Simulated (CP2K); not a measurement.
# GFN2-xTB run of SiAsNH6 (SMILES N[AsH][SiH3])

Aim: the energy change on altering one bond length of SiAsNH6 at GFN2-xTB, from 2 runs. 

The results are computed with CP2K 2026.2.

4 further runs of the same task are left out: 1 that didn't finish, 3 set aside as unsound or not needed. Runs told in other sessions of the task aren't counted.

## 1. Starting point

SiAsNH6 has 9 atoms, charge 0, and is taken as a singlet. As SMILES, `N[AsH][SiH3]`. The coordinates come from a PBE0-D4/def2-TZVP relaxation. This is one conformer, not always the lowest.

Bond lengths: N1–As2 1.864 Å, As2–Si3 2.365 Å, N1–H4 1.011 Å, N1–H5 1.011 Å, As2–H6 1.537 Å, Si3–H7 1.488 Å, Si3–H8 1.485 Å, Si3–H9 1.489 Å. Some angles: N1–As2–Si3 95.0°, N1–As2–H6 101.5°, Si3–As2–H6 91.9°, As2–N1–H4 110.5°, As2–N1–H5 114.1°, As2–Si3–H7 108.9°, As2–Si3–H8 109.3°, As2–Si3–H9 111.1°, H4–N1–H5 108.7°, H7–Si3–H8 109.3°.

## 2. A single-point energy at GFN2-xTB

Contents of molecule.xyz:

```xyz
9

N     -1.101100     0.719000    -1.145600
As     0.735100     0.438100    -0.988900
Si     0.557300    -1.064700     0.828600
H     -1.303700     1.291400    -1.954300
H     -1.525300     1.144300    -0.332300
H      1.144100     1.592600    -0.059800
H      1.889500    -1.194000     1.477900
H      0.123900    -2.393300     0.326700
H     -0.431200    -0.579700     1.830600
```

Contents of mol.inp:

```
&GLOBAL
 PROJECT_NAME mol
 RUN_TYPE ENERGY
 PRINT_LEVEL MEDIUM
&END GLOBAL
&FORCE_EVAL
 METHOD QS
 &DFT
  CHARGE 0
  MULTIPLICITY 1
  &QS
   METHOD XTB
   EPS_DEFAULT 1.0E-10
   &XTB
    GFN_TYPE TBLITE
    &TBLITE
     METHOD GFN2
    &END TBLITE
    CHECK_ATOMIC_CHARGES F
   &END XTB
  &END QS
  &POISSON
   PERIODIC NONE
   POISSON_SOLVER ANALYTIC
  &END POISSON
  &SCF
   SCF_GUESS ATOMIC
   EPS_SCF 1.0E-06
   MAX_SCF 150
   ADDED_MOS 4
   &DIAGONALIZATION
    ALGORITHM STANDARD
   &END DIAGONALIZATION
   &MIXING
    METHOD DIRECT_P_MIXING
    ALPHA 0.4
   &END MIXING
  &END SCF
  &PRINT
   &MOMENTS
    PERIODIC F
    REFERENCE COM
    MAX_MOMENT 1
   &END MOMENTS
   &MO ON
    ENERGIES T
    OCCUPATION_NUMBERS T
    NDIGITS 6
    &EACH
     QS_SCF 0
    &END EACH
    ADD_LAST NUMERIC
   &END MO
   &HIRSHFELD OFF
   &END HIRSHFELD
  &END PRINT
 &END DFT
 &SUBSYS
  &CELL
   ABC [angstrom] 15.4 16 15.8
   PERIODIC NONE
  &END CELL
  &TOPOLOGY
   COORD_FILE_NAME molecule.xyz
   COORD_FILE_FORMAT XYZ
   &CENTER_COORDINATES
   &END CENTER_COORDINATES
  &END TOPOLOGY
 &END SUBSYS
&END FORCE_EVAL
```

On the command line:

```sh
$ OMP_NUM_THREADS=1 cp2k.psmp mol.inp > mol.out
```

Standard output:

```text
CP2K| version string:                                       CP2K version 2026.2
[...]
 GLOBAL| Method name                                                        CP2K
[...]
 GLOBAL| Run type                                                         ENERGY
[...]
                             - Atoms:                                          9
[...]
                             - Spherical basis functions:                     28
[...]
 Number of electrons:                                                         20
[...]
  *** SCF run converged in    23 steps ***
[...]
  Fermi energy:                                                -0.22716421496987
[...]
 TB_DIPOLE| Moment [Debye]         -0.08657975      -0.25736375       0.26670283
 TB_DIPOLE| Derivative [a.u.]       0.00000000       0.00000000       0.00000000
[...]
 ENERGY| Total FORCE_EVAL ( QS ) energy [hartree]            -10.067684660717072
[...]
```

It took 1.4 s on 1 thread of AMD EPYC 7R13 (Zen 3), shared host; peak memory 0.24 GiB.

## 3. The distorted shape, same level

Contents of molecule.xyz:

```xyz
9

N     -0.592050     0.208630    -2.121579
As     1.244150    -0.072270    -1.964879
Si     1.066350    -1.575070    -0.147379
H     -0.794650     0.781030    -2.930279
H     -1.525300     1.144300    -0.332300
H      1.653150     1.082230    -1.035779
H      2.398550    -1.704370     0.501921
H      0.632950    -2.903670    -0.649279
H      0.077850    -1.090070     0.854621
```

Contents of mol.inp:

```
&FORCE_EVAL
  METHOD QUICKSTEP
  &DFT
    CHARGE 0
    MULTIPLICITY 1
    &QS
      METHOD XTB
      EPS_DEFAULT 1.0E-10
      &XTB
        GFN_TYPE TBLITE
        &TBLITE
          METHOD GFN2
        &END
        CHECK_ATOMIC_CHARGES F
      &END
    &END
    ! isolated system
    &POISSON
      PERIODIC NONE
      POISSON_SOLVER ANALYTIC
    &END
    &SCF
      SCF_GUESS ATOMIC
      EPS_SCF 1.0E-06
      MAX_SCF 150
      ADDED_MOS 4
      &DIAGONALIZATION
        ALGORITHM STANDARD
      &END
      &MIXING
        METHOD DIRECT_P_MIXING
        ALPHA 0.4
      &END
    &END
    &PRINT
      &MOMENTS
        PERIODIC F
        REFERENCE COM
        MAX_MOMENT 1
      &END
      &MO ON
        ENERGIES T
        OCCUPATION_NUMBERS T
        NDIGITS 6
        &EACH
          QS_SCF 0
        &END
        ADD_LAST NUMERIC
      &END
      &HIRSHFELD OFF
      &END
    &END
  &END
  &SUBSYS
    ! vacuum box
    &CELL
      ABC [angstrom] 15.9 16 15.8
      PERIODIC NONE
    &END
    &TOPOLOGY
      COORD_FILE_NAME molecule.xyz
      COORD_FILE_FORMAT XYZ
      &CENTER_COORDINATES
      &END
    &END
  &END
&END

&GLOBAL
  PROJECT_NAME mol
  RUN_TYPE ENERGY
  PRINT_LEVEL MEDIUM
&END
```

On the command line:

```sh
$ OMP_NUM_THREADS=1 cp2k.psmp -i mol.inp -o mol.out
```

Standard output:

```text
CP2K| version string:                                       CP2K version 2026.2
[...]
 GLOBAL| Method name                                                        CP2K
[...]
 GLOBAL| Run type                                                         ENERGY
[...]
                             - Atoms:                                          9
[...]
                             - Spherical basis functions:                     28
[...]
 Number of electrons:                                                         20
[...]
  *** SCF run converged in    40 steps ***
[...]
  Fermi energy:                                                -0.35123591394194
[...]
 TB_DIPOLE| Moment [Debye]          1.01213814      -1.01590182       0.52437884
 TB_DIPOLE| Derivative [a.u.]       0.00000000       0.00000000       0.00000000
[...]
 ENERGY| Total FORCE_EVAL ( QS ) energy [hartree]             -9.926742036564596
[...]
```

Run time: 1.6 s. Hardware: 1 thread of AMD EPYC 7R13 (Zen 3), shared host; peak memory 0.24 GiB.

## 4. What came out

At GFN2-xTB:

```
                                                         quantity          value
                                        first shape: total energy   -10.06768 Eh
           first shape: dipole moment (from atomic charges alone)         0.38 D
                                         first shape: HOMO energy       -9.72 eV
                                         first shape: LUMO energy       -5.29 eV
                                       first shape: HOMO–LUMO gap        4.43 eV
                                   first shape: dispersion energy  -14.18 kJ/mol
                                    distorted shape: total energy    -9.92674 Eh
       distorted shape: dipole moment (from atomic charges alone)         1.53 D
                                     distorted shape: HOMO energy       -9.87 eV
                                     distorted shape: LUMO energy       -9.24 eV
                                   distorted shape: HOMO–LUMO gap        0.63 eV
                               distorted shape: dispersion energy  -14.72 kJ/mol
energy change with the N1–H5 bond stretched from 1.011 to 2.224 Å       3.835 eV
```

In words: One bond (distorted shape) is far stretched, which a spin-restricted single reference describes badly. With the N1–H5 bond stretched from 1.011 to 2.224 Å the energy rises by 3.84 eV (370 kJ/mol). The first shape isn't relaxed at this level, so the change isn't measured from a minimum. A restricted reference can't describe the breaking bond well at this length. The dipole (first shape) comes from point charges on the atoms alone, without atomic dipoles, so it is partial. The dipole (distorted shape) comes from point charges on the atoms alone, without atomic dipoles, so it is partial.
